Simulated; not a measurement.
# NbTlO2: one candidate of a structure search, part 2 of 3

Where does this trial cell of NbTlO2 go when cell and atoms are let free?

DFT PBE, scalar-relativistic, plane waves, PAW.

### Step 3. A loose first relaxation

File input.yaml:

```yaml
crystal:
  lattice:
    - [3.54845998, 0.0, 0.0]
    - [0.0, 3.54845998, 0.0]
    - [0.0, 0.0, 6.52473518]
  atoms:
    - { symbol: Nb, position: [0.0, 0.0, 0.1460014] }
    - { symbol: Tl, position: [0.5, 0.5, 0.93122234] }
    - { symbol: O, position: [0.5, 0.5, 0.68830519] }
    - { symbol: O, position: [0.5, 0.5, 0.50768346] }
basis:
  ecutwfc: 420
kpoints:
  mp_grid: { grid: [6, 6, 4] }
hamiltonian:
  xc: pbe
scf:
  occupations: { method: gaussian, width: 0.1 }
  lower_state_search: "off"
output:
  forces: true
  stress: true
  eigenvalues: true
  populations: true
magnetization:
  spin_polarized: true
relax:
  adjacent_minimum: "off"
  f_tol: 0.04
  max_steps: 70
  cell: { stress_tol: 0.4 }
```

Run with:

```bash
> dft run input.yaml --threads 1 --pin off --max-ram 2560MiB --backend cpu --events-out ev --progress --plain --runs-dir out
```

The log of the run:

```text
Warning: RAYON_NUM_THREADS=1 ignored (pool sized by the plan → 1); use --threads N
band count auto-derived: 25 (N_el = 38.0; filled up to band 19; 23 by the electrons, moments and atoms)
Engine: dft, aarch64-unknown-linux-gnu
Pseudopotentials: kind: paw
Pseudopotential: Nb, paw, valence charge 13, recommended cutoff 420 eV (normal), Nb.paw
Pseudopotential: Tl, paw, valence charge 13, recommended cutoff 420 eV (normal), Tl.paw
Pseudopotential: O, paw, valence charge 6, recommended cutoff 420 eV (normal), O.paw
Functional definition: PBE
  parameter kappa = 0.804
  parameter beta = 0.06672455060314922
  exchange = pbe_x(kappa = kappa, mu = beta*pi^2/3)
  correlation = pbe_c(beta = beta)
Crystal: 4 atoms, lattice volume = 82.157 Å³
Basis set: ecut = 420 eV, 1593 PW (Γ), exchange–correlation on 48×48×90 points (8 copies of the dense FFT grid, shifted against one another)
Bands: 25, of which v1, the nominal top of the filled ones, is band 19 counted from 1 (18 counted from 0)
Symmetry: 8 space group operations
Space group: P4mm (ITA 99), of the structure as read, at distance tolerance 4.3e-5 Å
k-points: 30 of 144 (time reversal used)
Non-local potential: Nb, projectors of the file, l = 0: 3, l = 1: 2, l = 2: 2, l = 3: 1
Non-local potential: Tl, projectors of the file, l = 0: 2, l = 1: 2, l = 2: 2, l = 3: 1
Non-local potential: O, projectors of the file, l = 0: 2, l = 1: 2, l = 2: 1
PAW form: soft (Blöchl's): semilocal exchange-correlation on the pseudo side does not see the compensation charge
PAW one-centre angular grid: Nb, 590 points (default); XC on 64 Gauss nodes
PAW one-centre angular grid: Tl, 590 points (default); XC on 64 Gauss nodes
PAW one-centre angular grid: O, 110 points (default); XC on 64 Gauss nodes
Initial density: superposition of atomic densities (chi_scale 0.1, normalization cell, long waves 18 % of neutral atoms (reshape's long-wave potential 1.18 eV rms, cloud 2.30 Å wide))
Initial wavefunctions: pseudopotential atomic-orbital guess
Functional: x = pbe(κ = 0.804, μ = 0.2195149727645171), c = pbe(β = 0.06672455060314922)
SCF iter   1: F=—  HF=-17147.974234 eV  |F-HF|=—  |Δ(HF+E_count)|=         —  Δρ=1.61e-1 (↑1.61e-1 ↓1.61e-1)  dr2=2.83e2  dr2_m=0.00e0  M=0.000 μB ∫|m|=0.000 μB  β_m=0.30  ethr=3.10e-3  ⟨swp⟩=6.7  Hψ=3984  notcnv=0  defer=1
preconditioner: auto → Kerker (q_TF=auto, 2.399 Å⁻¹)  [metal: Δε(μ)=0.030 eV  Ē_g=12.019 eV  σ=0.100 eV  W_gap=0.17  n_scr=16 (ndim 8)  ℏωp=22.4 eV  f_vac=0.079  D(μ)=6.36/eV (n_scr^D=66)]
spin=Collinear: Kerker preconditioning applied to the charge; magnetization (m = ρ↑ − ρ↓) channel mixes plain (no charge-response kernel on spin).
SCF iter   2: F=—  HF=-17123.139469 eV  |F-HF|=—  |Δ(HF+E_count)|=    2.48e1  Δρ=5.15e-2 (↑5.15e-2 ↓5.15e-2)  dr2=5.15e1  dr2_m=0.00e0  M=0.000 μB ∫|m|=0.000 μB  β_m=0.36  ethr=3.10e-3  ⟨swp⟩=4.0  Hψ=2165  notcnv=0  defer=34
SCF iter   3: F=—  HF=-17121.074833 eV  |F-HF|=—  |Δ(HF+E_count)|=    2.06e0  Δρ=7.97e-2 (↑7.97e-2 ↓7.97e-2)  dr2=1.97e1  dr2_m=0.00e0  M=0.000 μB ∫|m|=0.000 μB  β_m=0.68  ethr=3.10e-3  ⟨swp⟩=4.5  Hψ=1787  notcnv=0  defer=18
SCF iter   4: F=—  HF=-17123.526884 eV  |F-HF|=—  |Δ(HF+E_count)|=    2.45e0  Δρ=9.56e-2 (↑9.56e-2 ↓9.56e-2)  dr2=7.61e1  dr2_m=0.00e0  M=0.000 μB ∫|m|=0.000 μB  β_m=0.52  ethr=3.10e-3  ⟨swp⟩=4.0  Hψ=2040  notcnv=0  defer=29  recentre
SCF iter   5: F=—  HF=-17117.851324 eV  |F-HF|=—  |Δ(HF+E_count)|=    5.68e0  Δρ=1.91e-2 (↑1.91e-2 ↓1.91e-2)  dr2=6.68e0  dr2_m=0.00e0  M=0.000 μB ∫|m|=0.000 μB  β_m=0.54  ethr=3.10e-3  ⟨swp⟩=3.2  Hψ=1704  notcnv=0  defer=36
SCF iter   6: F=—  HF=-17117.437563 eV  |F-HF|=—  |Δ(HF+E_count)|=   4.14e-1  Δρ=2.79e-2 (↑2.79e-2 ↓2.79e-2)  dr2=8.65e0  dr2_m=0.00e0  M=0.000 μB ∫|m|=0.000 μB  β_m=0.45  ethr=3.10e-3  ⟨swp⟩=2.2  Hψ=1602  notcnv=0  defer=26
SCF iter   7: F=—  HF=-17113.420593 eV  |F-HF|=—  |Δ(HF+E_count)|=    4.02e0  Δρ=7.84e-2 (↑7.84e-2 ↓7.53e-2)  dr2=5.53e0  dr2_m=4.07e0  M=5.736 μB ∫|m|=5.736 μB  ethr=3.10e-3  ⟨swp⟩=3.1  Hψ=1129  notcnv=0  defer=25
Mixer restart at iter 7: flushing history
SCF iter   8: F=—  HF=-17116.640854 eV  |F-HF|=—  |Δ(HF+E_count)|=         —  Δρ=1.93e-2 (↑1.85e-2 ↓1.93e-2)  dr2=2.44e0  dr2_m=1.25e-1  M=4.504 μB ∫|m|=4.568 μB  β_m=0.45  ethr=3.10e-3  ⟨swp⟩=5.2  Hψ=4248  notcnv=0  defer=24
SCF iter   9: F=—  HF=-17116.679250 eV  |F-HF|=—  |Δ(HF+E_count)|=   3.84e-2  Δρ=3.86e-2 (↑1.84e-2 ↓3.86e-2)  dr2=1.09e0  dr2_m=4.79e-1  M=3.536 μB ∫|m|=3.626 μB  β_m=0.35  ethr=3.10e-3  ⟨swp⟩=2.3  Hψ=2138  notcnv=0  defer=59
SCF iter  10: F=—  HF=-17116.669564 eV  |F-HF|=—  |Δ(HF+E_count)|=   9.69e-3  Δρ=2.03e-2 (↑1.49e-2 ↓2.03e-2)  dr2=1.44e-1  dr2_m=2.22e-1  M=3.576 μB ∫|m|=3.663 μB  β_m=0.36  ethr=2.88e-3  ⟨swp⟩=2.0  Hψ=1880  notcnv=0  defer=59
SCF iter  11: F=—  HF=-17116.803892 eV  |F-HF|=—  |Δ(HF+E_count)|=   1.34e-1  Δρ=1.29e-2 (↑9.94e-3 ↓1.29e-2)  dr2=7.18e-2  dr2_m=9.37e-2  M=3.168 μB ∫|m|=3.249 μB  β_m=0.47  ethr=3.80e-4  ⟨swp⟩=2.1  Hψ=2218  notcnv=0  defer=60
SCF iter  12: F=—  HF=-17116.933377 eV  |F-HF|=—  |Δ(HF+E_count)|=   1.29e-1  Δρ=7.86e-3 (↑7.86e-3 ↓6.68e-3)  dr2=5.77e-2  dr2_m=3.44e-2  M=2.433 μB ∫|m|=2.507 μB  β_m=0.76  ethr=1.89e-4  ⟨swp⟩=2.1  Hψ=2802  notcnv=0  defer=57
SCF iter  13: F=—  HF=-17116.993432 eV  |F-HF|=—  |Δ(HF+E_count)|=   6.01e-2  Δρ=5.11e-3 (↑5.11e-3 ↓2.36e-3)  dr2=2.82e-2  dr2_m=6.90e-3  M=1.698 μB ∫|m|=2.221 μB  β_m=0.78  ethr=1.52e-4  ⟨swp⟩=2.3  Hψ=2914  notcnv=0  defer=57
SCF iter  14: F=—  HF=-17116.989225 eV  |F-HF|=—  |Δ(HF+E_count)|=   4.21e-3  Δρ=3.45e-3 (↑3.45e-3 ↓3.02e-3)  dr2=2.19e-3  dr2_m=7.32e-3  M=1.623 μB ∫|m|=2.272 μB  β_m=0.88  ethr=7.42e-5  ⟨swp⟩=2.1  Hψ=2738  notcnv=0  defer=51
SCF iter  15: F=—  HF=-17116.994422 eV  |F-HF|=—  |Δ(HF+E_count)|=   5.20e-3  Δρ=1.79e-3 (↑1.79e-3 ↓1.64e-3)  dr2=1.63e-3  dr2_m=1.88e-3  M=1.872 μB ∫|m|=2.254 μB  β_m=0.81  ethr=5.76e-6  ⟨swp⟩=2.5  Hψ=3007  notcnv=0  defer=51
SCF iter  16: F=—  HF=-17116.996866 eV  |F-HF|=—  |Δ(HF+E_count)|=   2.44e-3  Δρ=7.54e-4 (↑7.54e-4 ↓7.31e-4)  dr2=2.45e-4  dr2_m=3.84e-4  M=1.791 μB ∫|m|=2.276 μB  β_m=0.87  ethr=4.29e-6  ⟨swp⟩=2.0  Hψ=2459  notcnv=0  defer=51
SCF iter  17: F=—  HF=-17116.997363 eV  |F-HF|=—  |Δ(HF+E_count)|=   4.97e-4  Δρ=3.46e-4 (↑3.46e-4 ↓1.64e-4)  dr2=1.15e-4  dr2_m=4.43e-5  M=1.746 μB ∫|m|=2.299 μB  β_m=0.94  ethr=6.44e-7  ⟨swp⟩=2.1  Hψ=2497  notcnv=0  defer=51
SCF iter  18: F=—  HF=-17116.997405 eV  |F-HF|=—  |Δ(HF+E_count)|=   4.23e-5  Δρ=9.73e-5 (↑9.73e-5 ↓9.50e-5)  dr2=3.15e-6  dr2_m=6.29e-6  M=1.742 μB ∫|m|=2.314 μB  β_m=0.95  ethr=3.03e-7  ⟨swp⟩=2.1  Hψ=2000  notcnv=0  defer=51
SCF iter  19: F=—  HF=-17116.997262 eV  |F-HF|=—  |Δ(HF+E_count)|=   1.43e-4  Δρ=2.22e-5 (↑2.22e-5 ↓1.73e-5)  dr2=1.44e-6  dr2_m=7.87e-8  M=1.736 μB ∫|m|=2.318 μB  β_m=0.97  ethr=8.28e-9  ⟨swp⟩=3.3  Hψ=3026  notcnv=0  defer=51
SCF iter  20: F=—  HF=-17116.997263 eV  |F-HF|=—  |Δ(HF+E_count)|=   7.67e-7  Δρ=2.92e-5 (↑2.92e-5 ↓2.38e-5)  dr2=4.21e-6  dr2_m=1.01e-7  M=1.737 μB ∫|m|=2.317 μB  β_m=0.87  ethr=3.80e-9  ⟨swp⟩=2.1  Hψ=2035  notcnv=0  defer=51  recentre
SCF iter  21: F=—  HF=-17116.997263 eV  |F-HF|=—  |Δ(HF+E_count)|=   1.37e-7  Δρ=8.96e-6 (↑8.96e-6 ↓7.25e-6)  dr2=2.91e-7  dr2_m=7.34e-9  M=1.736 μB ∫|m|=2.318 μB  β_m=0.91  ethr=3.80e-9  ⟨swp⟩=1.7  Hψ=1747  notcnv=0  defer=51
SCF iter  22: F=—  HF=-17116.997263 eV  |F-HF|=—  |Δ(HF+E_count)|=   1.48e-7  Δρ=5.87e-6 (↑5.87e-6 ↓4.22e-6)  dr2=1.90e-7  dr2_m=1.06e-9  M=1.736 μB ∫|m|=2.318 μB  β_m=0.81  ethr=7.66e-10  ⟨swp⟩=2.0  Hψ=2157  notcnv=0  defer=51
SCF iter  23: F=-17116.997263 eV  HF=-17116.997263 eV  |F-HF|=3.67e-8  |Δ(HF+E_count)|=   1.19e-9  Δρ=2.30e-6 (↑2.30e-6 ↓2.04e-6)  dr2=4.34e-8  dr2_m=2.82e-10  M=1.736 μB ∫|m|=2.318 μB  ethr=2.63e-10  ⟨swp⟩=7.4  Hψ=6298  notcnv=0
SCF 1 converged in 23 iterations: F = -17116.997263 eV  dr2 = 4.34e-8
relax step   1: F+E_penalty+E_count = -17116.99726263 eV  Δ(F+E_penalty+E_count) = +0.000e0 eV  max|allowed force component| = 2.615e1 eV/Å  Δτ_max = 0.0000 Å  P = +35.018 GPa  Ω = 82.157 Å³  (23 SCF iters, dr2 threshold 1.00e-7 eV, accepted)
[... from here on, the SCF cycles and remarks between the steps are left out ...]
relax step   2: F+E_penalty+E_count = -17122.20255935 eV  Δ(F+E_penalty+E_count) = -5.205e0 eV  max|allowed force component| = 5.941e0 eV/Å  Δτ_max = 0.1950 Å  P = +6.087 GPa  Ω = 82.966 Å³  energy of the carried Pulay correction = -1.810e-3 eV  (14 SCF iters, dr2 threshold 4.00e-7 eV, accepted)
relax step   3: F+E_penalty+E_count = -17123.61436491 eV  Δ(F+E_penalty+E_count) = -1.412e0 eV  max|allowed force component| = 3.595e0 eV/Å  Δτ_max = 0.1975 Å  P = -2.829 GPa  Ω = 79.889 Å³  energy of the carried Pulay correction = +5.167e-3 eV  (37 SCF iters, dr2 threshold 4.00e-7 eV, accepted)
relax step   4: F+E_penalty+E_count = -17124.92209819 eV  Δ(F+E_penalty+E_count) = -1.308e0 eV  max|allowed force component| = 2.039e0 eV/Å  Δτ_max = 0.1953 Å  P = -6.911 GPa  Ω = 74.548 Å³  energy of the carried Pulay correction = +1.793e-2 eV  (9 SCF iters, dr2 threshold 4.00e-7 eV, accepted)
relax step   5: F+E_penalty+E_count = -17125.84788560 eV  Δ(F+E_penalty+E_count) = -9.258e-1 eV  max|allowed force component| = 8.775e-1 eV/Å  Δτ_max = 0.1648 Å  P = -3.561 GPa  Ω = 66.560 Å³  energy of the carried Pulay correction = +3.874e-2 eV  (9 SCF iters, dr2 threshold 4.00e-7 eV, accepted)
relax step   6: F+E_penalty+E_count = -17126.18195564 eV  Δ(F+E_penalty+E_count) = -3.341e-1 eV  max|allowed force component| = 1.725e0 eV/Å  Δτ_max = 0.1235 Å  P = +4.858 GPa  Ω = 60.745 Å³  energy of the carried Pulay correction = +5.536e-2 eV  (9 SCF iters, dr2 threshold 4.00e-7 eV, accepted)
relax step   7: F+E_penalty+E_count = -17126.59502788 eV  Δ(F+E_penalty+E_count) = -4.131e-1 eV  max|allowed force component| = 2.887e0 eV/Å  Δτ_max = 0.1996 Å  P = +8.934 GPa  Ω = 60.215 Å³  energy of the carried Pulay correction = +5.694e-2 eV  (12 SCF iters, dr2 threshold 4.00e-7 eV, accepted)
relax step   8: F+E_penalty+E_count = -17127.08566318 eV  Δ(F+E_penalty+E_count) = -4.906e-1 eV  max|allowed force component| = 2.439e0 eV/Å  Δτ_max = 0.1949 Å  P = +8.637 GPa  Ω = 61.382 Å³  energy of the carried Pulay correction = +5.347e-2 eV  (12 SCF iters, dr2 threshold 4.00e-7 eV, accepted)
relax step   9: F+E_penalty+E_count = -17127.94576209 eV  Δ(F+E_penalty+E_count) = -8.601e-1 eV  max|allowed force component| = 2.613e0 eV/Å  Δτ_max = 0.1920 Å  P = -3.476 GPa  Ω = 66.603 Å³  energy of the carried Pulay correction = +3.862e-2 eV  (12 SCF iters, dr2 threshold 4.00e-7 eV, accepted)
relax step  10: F+E_penalty+E_count = -17129.35010492 eV  Δ(F+E_penalty+E_count) = -1.404e0 eV  max|allowed force component| = 4.682e0 eV/Å  Δτ_max = 0.1974 Å  P = -9.941 GPa  Ω = 66.978 Å³  energy of the carried Pulay correction = +3.760e-2 eV  (11 SCF iters, dr2 threshold 4.00e-7 eV, accepted)
relax step  11: F+E_penalty+E_count = -17130.70008108 eV  Δ(F+E_penalty+E_count) = -1.350e0 eV  max|allowed force component| = 2.692e0 eV/Å  Δτ_max = 0.1951 Å  P = -15.261 GPa  Ω = 66.316 Å³  energy of the carried Pulay correction = +3.941e-2 eV  (10 SCF iters, dr2 threshold 4.00e-7 eV, accepted)
relax step  12: F+E_penalty+E_count = -17131.68516878 eV  Δ(F+E_penalty+E_count) = -9.851e-1 eV  max|allowed force component| = 1.318e0 eV/Å  Δτ_max = 0.1944 Å  P = -8.096 GPa  Ω = 61.064 Å³  energy of the carried Pulay correction = +5.441e-2 eV  (11 SCF iters, dr2 threshold 4.00e-7 eV, accepted)
relax step  13: F+E_penalty+E_count = -17131.47745154 eV  Δ(F+E_penalty+E_count) = +2.077e-1 eV  max|allowed force component| = 3.185e0 eV/Å  Δτ_max = 0.0857 Å  P = +20.992 GPa  Ω = 52.564 Å³  energy of the carried Pulay correction = +8.117e-2 eV  (11 SCF iters, dr2 threshold 4.00e-7 eV, rejected (line search))
relax step  14: F+E_penalty+E_count = -17131.96792867 eV  Δ(F+E_penalty+E_count) = -2.828e-1 eV  max|allowed force component| = 1.095e0 eV/Å  Δτ_max = 0.0430 Å  P = -2.389 GPa  Ω = 58.159 Å³  energy of the carried Pulay correction = +6.319e-2 eV  (13 SCF iters, accepted)
relax step  15: F+E_penalty+E_count = -17132.05122047 eV  Δ(F+E_penalty+E_count) = -8.329e-2 eV  max|allowed force component| = 5.932e-2 eV/Å  Δτ_max = 0.0452 Å  P = +0.568 GPa  Ω = 57.889 Å³  energy of the carried Pulay correction = +6.403e-2 eV  (8 SCF iters, dr2 threshold 4.00e-7 eV, accepted)
relax step  16: F+E_penalty+E_count = -17132.05311444 eV  Δ(F+E_penalty+E_count) = -1.894e-3 eV  max|allowed force component| = 1.467e-2 eV/Å  Δτ_max = 0.0067 Å  P = -0.016 GPa  Ω = 58.302 Å³  energy of the carried Pulay correction = +6.275e-2 eV  (5 SCF iters, dr2 threshold 4.00e-7 eV, accepted)
relax step  17: F+E_penalty+E_count = -17132.08844522 eV  Δ(F+E_penalty+E_count) = -3.533e-2 eV  max|allowed force component| = 6.405e-2 eV/Å  Δτ_max = 0.0000 Å  P = +0.533 GPa  Ω = 58.302 Å³  stress off target by 2.13e0 GPa  SCF on the basis re-selected at this cell (its energy is not comparable with the rows above)  (8 SCF iters)
relax step  18: F+E_penalty+E_count = -17132.09232401 eV  Δ(F+E_penalty+E_count) = -3.879e-3 eV  max|allowed force component| = 1.328e-2 eV/Å  Δτ_max = 0.0095 Å  P = +0.044 GPa  Ω = 58.856 Å³  energy of the carried Pulay correction = -1.509e-3 eV  (6 SCF iters, dr2 threshold 4.00e-7 eV, accepted)
relax step  19: F+E_penalty+E_count = -17132.09405611 eV  Δ(F+E_penalty+E_count) = -1.732e-3 eV  max|allowed force component| = 1.321e-2 eV/Å  Δτ_max = 0.0000 Å  P = +0.092 GPa  Ω = 58.856 Å³  stress off target by 2.04e-1 GPa  SCF on the basis re-selected at this cell (its energy is not comparable with the rows above)  (5 SCF iters)
basis re-selected at this cell: Δ(F+E_penalty+E_count) = -1.732e-3 eV, ΔP = +0.048 GPa vs the last step (what re-selecting the basis moved, of the pressure what is left beyond the Pulay correction that the steps carried, after the strain that the cell walked since its last selection, with what the two solves' SCF thresholds leave and, on support functions, any second-order correction that the steps lacked; it is no measure of the basis error at this ecutwfc). This SCF's stress stands 2.04e-1 GPa from its target on what of the cell is left free (relax.cell.stress_tol is 4.00e-1 GPa) and its largest allowed force component is 1.32e-2 eV/Å (relax.f_tol is 4.00e-2 eV/Å): within both
SCF converged after 5 iterations
Magnetization: -0.0000 μB (19.0000 up, 19.0000 down)
Absolute magnetization: 0.0000 μB (∫|ρ↑−ρ↓|, with the PAW one-centre terms)
Spin contamination: 0.0000 ħ² per cell (⟨S²⟩ above its minimum at these occupations)
Per-site moments (μB) at R_I (Å): [(-1.42330396784631e-9, 0.9369299114525209), (-3.6012470174611297e-10, 1.11075675356274), (1.4020522831862757e-9, 0.9369342745909581), (1.6056383420069539e-9, 0.9369299114525209)]
Free energy (F): -17132.094056 eV
Harris-Foulkes:  -17132.094056 eV  (|F-HF|=1.71e-9)
Internal energy: -17132.092814 eV  (E = F + TS)
E sigma→0 (E₀):  -17132.093435 eV
Entropy (-TS):   -0.001242 eV (-0.310 meV/atom)
Fermi energy:    12.779905 eV
--- Per-component energies (eV) ---
  E_band       = -82.211300
  E_kinetic    = 1077.338372
  E_local      = -2664.880075  (includes V_loc(G=0)·N_el)
  E_nonlocal   = 531.155124
  E_hartree    = 984.498766
  E_xc         = -554.252577
  E_vxc        = -544.151349  (∫ρ·V_xc dr)
  E_paw        = -13552.880164  (= ΣΔE_a)
  E_vpaw       = -450.675110  (= ΣTr[D̂ρ^β])
  E_aug_tail   = 0.004820  (compensation charges beyond the density's cutoff)
  E_ewald      = -2953.077082
  E_smearing   = -0.001242  (= −TS)
  E_closure    = -0.000000  (closes the sum)
  Σ components = -17132.094056   (vs F -17132.094056, Δ=0.00e0)
--- Forces (eV/Å), atoms counted from 1 ---
  atom   1  Nb    -0.00000000    -0.00000000     0.00004674
  atom   2  Tl    -0.00000000    -0.00000000     0.00006204
  atom   3  O      0.00000000     0.00000000    -0.01321375
  atom   4  O     -0.00000000    -0.00000000     0.01310433
  max |Σ_I F_I| component: 6.29e-7 eV/Å
--- Stress (GPa, compression-positive) ---
        0.036462       0.000000       0.000000
        0.000000       0.036462      -0.000000
        0.000000      -0.000000       0.203618
  P = ⅓ Tr σ = 0.0922 GPa (0.922 kbar)
--- Band table (eV; the first three rows and the last of 60) ---
  k-point 0 ↑: bands = ["-43.4903", "-19.6719", "-18.8434", "-18.8434", "-7.0524", "-5.4806", "-0.6295", "-0.1202", "1.5769", "1.5769", "1.9037", "2.9554", "6.6417", "8.9502", "8.9836", "8.9836", "9.0716", "9.8274", "9.8274", "13.8553", "14.2908", "15.9934", "17.1208", "17.1208", "17.9242"]
  k-point 1 ↑: bands = ["-43.4903", "-19.6719", "-18.8434", "-18.8434", "-7.0456", "-5.4938", "-0.6295", "-0.1188", "1.5770", "1.5770", "1.9037", "3.1119", "6.0337", "8.9796", "8.9796", "9.0715", "9.7806", "9.8324", "9.8324", "13.5113", "14.0377", "15.9934", "17.1185", "17.1185", "18.4098"]
  k-point 2 ↑: bands = ["-43.4903", "-19.6719", "-18.8434", "-18.8434", "-7.0388", "-5.5071", "-0.6295", "-0.1175", "1.5771", "1.5771", "1.9037", "3.3069", "5.5335", "8.9757", "8.9757", "9.0715", "9.8374", "9.8374", "10.6676", "12.8004", "13.9856", "15.9934", "17.1160", "17.1160", "19.1105"]
  k-point 29 ↓: bands = ["-43.1829", "-19.9006", "-19.9006", "-19.2784", "-6.3576", "-4.9075", "-0.1656", "0.7124", "0.7124", "1.6931", "2.6355", "5.8958", "5.8958", "6.6318", "7.9133", "7.9133", "10.5088", "13.8717", "13.8963", "13.8963", "14.5696", "16.7033", "17.1578", "17.1578", "18.2226"]
--- Relaxed structure (17 steps of the walk, 16 accepted, 2 SCFs on fresh bases) ---
  F+E_penalty+E_count = -17132.09405611 eV   max|allowed force component| = 1.321e-2 eV/Å   (the final SCF, on the basis selected at the relaxed cell)
  cell:  # Å, volume = 58.8557 Å³
    - [2.765217993214868, 8.646271111684838e-34, -2.1222665455953693e-33]
    - [-3.930123232584017e-34, 2.765217993214868, 0.0]
    - [-3.902320237350734e-33, 0.0, 7.697147483439173]
  atoms:
    - { symbol: Nb, position: [-2.35057794148849e-33, -6.588873714519077e-83, 0.4433038448270431] }
    - { symbol: Tl, position: [0.5, 0.5, 0.9432981549468931] }
    - { symbol: O, position: [0.5, 0.5, 0.5934615887651791] }
    - { symbol: O, position: [0.5, 0.5, 0.29314880146088534] }
--- Löwdin populations: 4 sites ---
  site symbol       q [e]    m [muB]
     0     Nb     11.8679    -0.0000
     1     Tl     12.7725    -0.0000
     2      O      6.6070     0.0000
     3      O      6.6070     0.0000
  spilling = 0.003829 (of n_electrons = 38.000000)
```

Wall time 8.8 min (1 thread of Arm Neoverse N1, shared host); peak memory 0.47 GiB.

The steps of the relaxation:

```
step  E - E(step 1) (eV/cell)  largest force component (eV/Å)  pressure (GPa)  volume (Å³)
   1                   0.0000                         26.1475           35.02        82.16
   2                  -5.2053                          5.9411            6.09        82.97
   3                  -6.6171                          3.5955           -2.83        79.89
   4                  -7.9248                          2.0390           -6.91        74.55
   5                  -8.8506                          0.8775           -3.56        66.56
   6                  -9.1847                          1.7250            4.86        60.74
   7                  -9.5978                          2.8873            8.93        60.21
   8                 -10.0884                          2.4393            8.64        61.38
   9                 -10.9485                          2.6126           -3.48        66.60
  10                 -12.3528                          4.6816           -9.94        66.98
  11                 -13.7028                          2.6921          -15.26        66.32
  12                 -14.6879                          1.3184           -8.10        61.06
  13                 -14.4802                          3.1845           20.99        52.56
  14                 -14.9707                          1.0954           -2.39        58.16
  15                 -15.0540                          0.0593            0.57        57.89
  16                 -15.0559                          0.0147           -0.02        58.30
  17                 -15.0912                          0.0640            0.53        58.30
  18                 -15.0951                          0.0133            0.04        58.86
  19                 -15.0968                          0.0132            0.09        58.86
```

Step 1 is the start. Steps 17, 19 each repeat the geometry before them on a plane-wave basis chosen anew, so the energy can jump there without any move. Step 13 was tried and not accepted.

|  | before | after | change |
| --- | --- | --- | --- |
| a (Å) | 3.548 | 2.765 | -22.1 % |
| b (Å) | 3.548 | 2.765 | -22.1 % |
| c (Å) | 6.525 | 7.697 | +18.0 % |
| volume (Å³/atom) | 20.54 | 14.71 | -28.4 % |
| shortest distance (Å) | 1.179 | 2.271 | +92.7 % |
| space group (0.01 Å) | P4mm | P4/mmm | changed |

By site:

```
atom  Löwdin electrons
 Nb1             11.87
 Tl2             12.77
  O3              6.61
  O4              6.61
```

[end of part 2 of 3]
